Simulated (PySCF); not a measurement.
**RbIn under other conditions**

One physical setting of the base script is moved in each run, with the edits that it forces.

Computed with PySCF 2.14.0. Level: each script names its method and basis.

1 further run of the same task is left out (for a known fault of the program).

## 1. The system as given

RbIn: 2 atoms, charge 0, spin multiplicity 1.

Bond lengths: Rb1–In2 3.450 Å.

## 2. The base run

Input file input.py:

```python
from pyscf import gto, scf, mp

mol = gto.M(
    atom='Rb 0 0 0; In 0 0 3.45',
    basis='def2-svpd',
    ecp={'Rb': 'def2-svpd', 'In': 'def2-svpd'},
    charge=0,
    spin=0,
    verbose=4,
)
mf = scf.UHF(mol)
mf.kernel()
mp.MP2(mf, frozen=4).kernel()
mf.dip_moment()
print('orbital energies (hartree):', [e[max(0, n-3):n+3].round(4) for e, n in zip(mf.mo_energy, mol.nelec)])
```

On the command line:

```bash
$ OMP_NUM_THREADS=1 python input.py
```

The log of this run is left out.

In short: E(SCF) = -212.987820 Eh, 12 cycles, E(MP2) − E(SCF) = -0.13036 Eh, μ = 5.75 D (of the SCF density).

The bond length is a typed value, not an optimised one.

## 3. Bond 3.864 Å

Run 1 changes bond length: 3.45 Å → 3.864 Å.

Edit input.py of step 2 so:

```diff
@@ -3,3 +3,3 @@
 mol = gto.M(
-    atom='Rb 0 0 0; In 0 0 3.45',
+    atom='Rb 0 0 0; In 0 0 3.864',
     basis='def2-svpd',
```

On the command line:

```bash
$ OMP_NUM_THREADS=1 python input.py
```

What it wrote:

```text
PySCF version 2.14.0

[INPUT] verbose = 4
[INPUT] num. atoms = 2
[INPUT] num. electrons = 30
[INPUT] charge = 0
[INPUT] spin (= nelec alpha-beta = 2S) = 0
[INPUT] symmetry False subgroup None
[INPUT] Mole.unit = angstrom
[INPUT] Symbol           X                Y                Z      unit          X                Y                Z       unit  Magmom
[INPUT]  1 Rb     0.000000000000   0.000000000000   0.000000000000 AA    0.000000000000   0.000000000000   0.000000000000 Bohr   0.0
[INPUT]  2 In     0.000000000000   0.000000000000   3.864000000000 AA    0.000000000000   0.000000000000   7.301901745319 Bohr   0.0

nuclear repulsion = 25.8836679254348
number of shells = 23
number of NR pGTOs = 105
number of NR cGTOs = 59
basis = def2-svpd
ecp = {'Rb': 'def2-svpd', 'In': 'def2-svpd'}

******** <class 'pyscf.scf.uhf.UHF'> ********
method = UHF
initial guess = minao
damping factor = 0
level_shift factor = 0
DIIS = <class 'pyscf.scf.diis.CDIIS'>
diis_start_cycle = 1
diis_space = 8
diis_damp = 0
SCF conv_tol = 1e-09
SCF conv_tol_grad = None
SCF max_cycles = 50
direct_scf = True
direct_scf_tol = 1e-13
number electrons alpha = 15  beta = 15
Set gradient conv threshold to 3.16228e-05
init E= -188.539036893966
[... the frontier-level lines of each cycle are left out ...]
cycle= 1 E= -212.528168715646  delta_E=  -24  |g|= 0.896  |ddm|= 8.51
cycle= 2 E= -212.774038584957  delta_E= -0.246  |g|= 0.475  |ddm|= 2.97
cycle= 3 E= -212.979636808726  delta_E= -0.206  |g|= 0.105  |ddm|=  1.3
cycle= 4 E= -212.995421496038  delta_E= -0.0158  |g|= 0.0201  |ddm|= 0.409
cycle= 5 E= -212.99679888848  delta_E= -0.00138  |g|= 0.00632  |ddm|= 0.168
cycle= 6 E= -212.997009339347  delta_E= -0.00021  |g|= 0.00191  |ddm|= 0.0654
cycle= 7 E= -212.997026724796  delta_E= -1.74e-05  |g|= 0.000458  |ddm|= 0.0167
cycle= 8 E= -212.997028310137  delta_E= -1.59e-06  |g|= 0.000148  |ddm|= 0.00558
cycle= 9 E= -212.997028528739  delta_E= -2.19e-07  |g|= 0.0001  |ddm|= 0.00238
cycle= 10 E= -212.997028649175  delta_E= -1.2e-07  |g|= 0.000115  |ddm|= 0.00104
cycle= 11 E= -212.997028417723  delta_E= 2.31e-07  |g|= 6.31e-05  |ddm|= 0.00215
cycle= 12 E= -212.997028360656  delta_E= 5.71e-08  |g|= 2.07e-05  |ddm|= 0.00162
cycle= 13 E= -212.9970283609  delta_E= -2.44e-10  |g|= 3.23e-06  |ddm|= 0.000381
Extra cycle  E= -212.997028360942  delta_E= -4.24e-11  |g|= 1.92e-06  |ddm|= 2.79e-05
converged SCF energy = -212.997028360942  <S^2> = 9.6292929e-10  2S+1 = 1

******** <class 'pyscf.mp.ump2.UMP2'> ********
nocc = (np.int64(11), np.int64(11)), nmo = (55, 55)
frozen orbitals 4
E(UMP2) = -213.123561174747  E_corr = -0.126532813805105
E(SCS-UMP2) = -213.121653930206  E_corr = -0.124625569263607
E_corr(same-spin) = -0.0314005468875222
E_corr(oppo-spin) = -0.0951322669175832
Dipole moment(X, Y, Z, Debye):  0.00000, -0.00000, -6.05734
orbital energies (hartree): [array([-0.7971, -0.3752, -0.1376,  0.002 ,  0.0063,  0.0063]), array([-0.7971, -0.3752, -0.1376,  0.002 ,  0.0063,  0.0063])]
```

Run time: 0.96 s. Hardware: 1 thread of Intel Xeon 6975P-C, shared host; peak memory 0.14 GiB.

This run: E(SCF) = -212.997028 Eh (-0.2506 eV from the base), 13 cycles, E(MP2) − E(SCF) = -0.12653 Eh, μ = 6.06 D (of the SCF density).

## 4. Charge +2

Run 2 changes charge: 0 → 2.

Edit input.py of step 2 so:

```diff
@@ -6,3 +6,3 @@
     ecp={'Rb': 'def2-svpd', 'In': 'def2-svpd'},
-    charge=0,
+    charge=2,
     spin=0,
```

On the command line:

```bash
$ OMP_NUM_THREADS=1 python input.py
```

What it wrote:

```text
PySCF version 2.14.0

[INPUT] verbose = 4
[INPUT] num. atoms = 2
[INPUT] num. electrons = 28
[INPUT] charge = 2
[INPUT] spin (= nelec alpha-beta = 2S) = 0
[INPUT] symmetry False subgroup None
[INPUT] Mole.unit = angstrom
[INPUT] Symbol           X                Y                Z      unit          X                Y                Z       unit  Magmom
[INPUT]  1 Rb     0.000000000000   0.000000000000   0.000000000000 AA    0.000000000000   0.000000000000   0.000000000000 Bohr   0.0
[INPUT]  2 In     0.000000000000   0.000000000000   3.450000000000 AA    0.000000000000   0.000000000000   6.519555129749 Bohr   0.0

nuclear repulsion = 28.989708076487
number of shells = 23
number of NR pGTOs = 105
number of NR cGTOs = 59
basis = def2-svpd
ecp = {'Rb': 'def2-svpd', 'In': 'def2-svpd'}

******** <class 'pyscf.scf.uhf.UHF'> ********
method = UHF
initial guess = minao
damping factor = 0
level_shift factor = 0
DIIS = <class 'pyscf.scf.diis.CDIIS'>
diis_start_cycle = 1
diis_space = 8
diis_damp = 0
SCF conv_tol = 1e-09
SCF conv_tol_grad = None
SCF max_cycles = 50
direct_scf = True
direct_scf_tol = 1e-13
number electrons alpha = 14  beta = 14
Set gradient conv threshold to 3.16228e-05
init E= -188.552441950681
[... the frontier-level lines of each cycle are left out ...]
cycle= 1 E= -212.338812265977  delta_E= -23.8  |g|= 0.753  |ddm|= 8.44
cycle= 2 E= -212.523226640222  delta_E= -0.184  |g|= 0.19  |ddm|= 1.88
cycle= 3 E= -212.529275233662  delta_E= -0.00605  |g|= 0.00765  |ddm|= 0.186
cycle= 4 E= -212.529325492117  delta_E= -5.03e-05  |g|= 0.00165  |ddm|= 0.0334
cycle= 5 E= -212.529328452919  delta_E= -2.96e-06  |g|= 0.000375  |ddm|= 0.00536
cycle= 6 E= -212.529328732279  delta_E= -2.79e-07  |g|= 0.000131  |ddm|= 0.00161
cycle= 7 E= -212.529328819038  delta_E= -8.68e-08  |g|= 9.42e-05  |ddm|= 0.000629
cycle= 8 E= -212.529328916088  delta_E= -9.71e-08  |g|= 3.24e-05  |ddm|= 0.00123
cycle= 9 E= -212.529328927658  delta_E= -1.16e-08  |g|= 2.67e-06  |ddm|= 0.00057
cycle= 10 E= -212.529328927681  delta_E= -2.25e-11  |g|= 4.84e-07  |ddm|= 2.22e-05
Extra cycle  E= -212.529328927681  delta_E= -5.68e-14  |g|= 1.88e-07  |ddm|= 9.81e-07
converged SCF energy = -212.529328927681  <S^2> = 2.4158453e-13  2S+1 = 1

******** <class 'pyscf.mp.ump2.UMP2'> ********
nocc = (np.int64(10), np.int64(10)), nmo = (55, 55)
frozen orbitals 4
E(UMP2) = -212.621474672952  E_corr = -0.0921457452708392
E(SCS-UMP2) = -212.622040911705  E_corr = -0.0927119840245894
E_corr(same-spin) = -0.0206110503466357
E_corr(oppo-spin) = -0.0715346949242034

WARN: System has nonzero charge 2; the dipole moment is origin-dependent.
Location of origin: [0. 0. 0.]

Dipole moment(X, Y, Z, Debye): -0.00000,  0.00000, 17.59995
orbital energies (hartree): [array([-1.1485, -1.1485, -0.7831, -0.3308, -0.3225, -0.3225]), array([-1.1485, -1.1485, -0.7831, -0.3308, -0.3225, -0.3225])]
```

It took 0.89 s on 1 thread of Intel Xeon 6975P-C, shared host.

Result: E(SCF) = -212.529329 Eh (+12.4762 eV from the base), 10 cycles, E(MP2) − E(SCF) = -0.09215 Eh.

The dipole of an ion depends on the origin.

## 5. Lengths in bohr

Run 3 changes length unit: angstrom → bohr; bond length: 3.45 Å → 3.45 bohr.

Edit input.py of step 2 so:

```diff
@@ -8,2 +8,3 @@
     spin=0,
+    unit='bohr',
     verbose=4,
```

On the command line:

```bash
$ OMP_NUM_THREADS=1 python input.py
```

What it wrote:

```text
PySCF version 2.14.0

[INPUT] verbose = 4
[INPUT] num. atoms = 2
[INPUT] num. electrons = 30
[INPUT] charge = 0
[INPUT] spin (= nelec alpha-beta = 2S) = 0
[INPUT] symmetry False subgroup None
[INPUT] Mole.unit = bohr
[INPUT] Symbol           X                Y                Z      unit          X                Y                Z       unit  Magmom
[INPUT]  1 Rb     0.000000000000   0.000000000000   0.000000000000 AA    0.000000000000   0.000000000000   0.000000000000 Bohr   0.0
[INPUT]  2 In     0.000000000000   0.000000000000   1.825661377674 AA    0.000000000000   0.000000000000   3.450000000000 Bohr   0.0

nuclear repulsion = 54.7826086956522
number of shells = 23
number of NR pGTOs = 105
number of NR cGTOs = 59
basis = def2-svpd
ecp = {'Rb': 'def2-svpd', 'In': 'def2-svpd'}

******** <class 'pyscf.scf.uhf.UHF'> ********
method = UHF
initial guess = minao
damping factor = 0
level_shift factor = 0
DIIS = <class 'pyscf.scf.diis.CDIIS'>
diis_start_cycle = 1
diis_space = 8
diis_damp = 0
SCF conv_tol = 1e-09
SCF conv_tol_grad = None
SCF max_cycles = 50
direct_scf = True
direct_scf_tol = 1e-13
number electrons alpha = 15  beta = 15
Set gradient conv threshold to 3.16228e-05
init E= -189.071121797795
[... the frontier-level lines of each cycle are left out ...]

cycle= 1 E= -211.895392503035  delta_E= -22.8  |g|= 0.989  |ddm|= 9.18
cycle= 2 E= -211.976539212264  delta_E= -0.0811  |g|= 0.677  |ddm|= 5.25
cycle= 3 E= -212.380699670901  delta_E= -0.404  |g|= 0.175  |ddm|= 3.09
cycle= 4 E= -212.413559506805  delta_E= -0.0329  |g|= 0.0385  |ddm|= 0.465
cycle= 5 E= -212.417674094723  delta_E= -0.00411  |g|= 0.017  |ddm|= 0.182
cycle= 6 E= -212.420087309667  delta_E= -0.00241  |g|= 0.0194  |ddm|= 0.0803
cycle= 7 E= -212.417046509213  delta_E= 0.00304  |g|= 0.0136  |ddm|= 0.102
cycle= 8 E= -212.414986261843  delta_E= 0.00206  |g|= 0.0036  |ddm|= 0.183
cycle= 9 E= -212.415071607316  delta_E= -8.53e-05  |g|= 0.00221  |ddm|= 0.0298
cycle= 10 E= -212.415076624282  delta_E= -5.02e-06  |g|= 0.000637  |ddm|= 0.0151
cycle= 11 E= -212.415079206887  delta_E= -2.58e-06  |g|= 0.000177  |ddm|= 0.00587
cycle= 12 E= -212.415079334772  delta_E= -1.28e-07  |g|= 4.07e-05  |ddm|= 0.00196
cycle= 13 E= -212.41507934013  delta_E= -5.36e-09  |g|= 1.87e-05  |ddm|= 0.000393
cycle= 14 E= -212.415079341866  delta_E= -1.74e-09  |g|= 1.11e-05  |ddm|= 0.000176
cycle= 15 E= -212.415079343216  delta_E= -1.35e-09  |g|= 6.49e-06  |ddm|= 0.000129
cycle= 16 E= -212.415079343844  delta_E= -6.28e-10  |g|= 2.98e-06  |ddm|= 0.000121
Extra cycle  E= -212.415079343899  delta_E= -5.51e-11  |g|= 2.61e-06  |ddm|= 1.47e-05
converged SCF energy = -212.415079343899  <S^2> = 5.0435585e-09  2S+1 = 1

******** <class 'pyscf.mp.ump2.UMP2'> ********
nocc = (np.int64(11), np.int64(11)), nmo = (55, 55)
frozen orbitals 4
E(UMP2) = -212.547993620629  E_corr = -0.13291427672963
E(SCS-UMP2) = -212.543151815785  E_corr = -0.128072471885917
E_corr(same-spin) = -0.036259223295738
E_corr(oppo-spin) = -0.0966550534338924
Dipole moment(X, Y, Z, Debye): -0.00000, -0.00000, -9.02044
orbital energies (hartree): [array([-0.8706, -0.3179, -0.1518, -0.0144,  0.0038,  0.0102]), array([-0.8706, -0.3179, -0.1518, -0.0144,  0.0038,  0.0102])]
```

Run time: 1 s. Hardware: 1 thread of Intel Xeon 6975P-C, shared host.

The length unit (bohr) was meant as a poor choice, so the numbers below may not describe RbIn as the base run means it. Result: E(SCF) = -212.415079 Eh, E(MP2) − E(SCF) = -0.13291 Eh, μ = 9.02 D (of the SCF density).

## 6. All runs together

```csv
run,E(SCF) (hartree),from base (eV),cycles,gap (eV),SCF dipole (D),after the SCF
base,-212.987820,0,12,3.92,5.75,"MP2 correlation -3.547 eV, core frozen"
bond 3.864 Å,-212.997028,-0.2506,13,3.80,6.06,"MP2 correlation -3.443 eV, core frozen"
charge +2,-212.529329,+12.4762,10,12.31,n/a,"MP2 correlation -2.507 eV, core frozen"
lengths in bohr (poor choice),-212.415079,not comparable,16,3.74,9.02,"MP2 correlation -3.617 eV, core frozen"
```

In words: Rows marked «poor choice» come from settings spoiled on purpose.
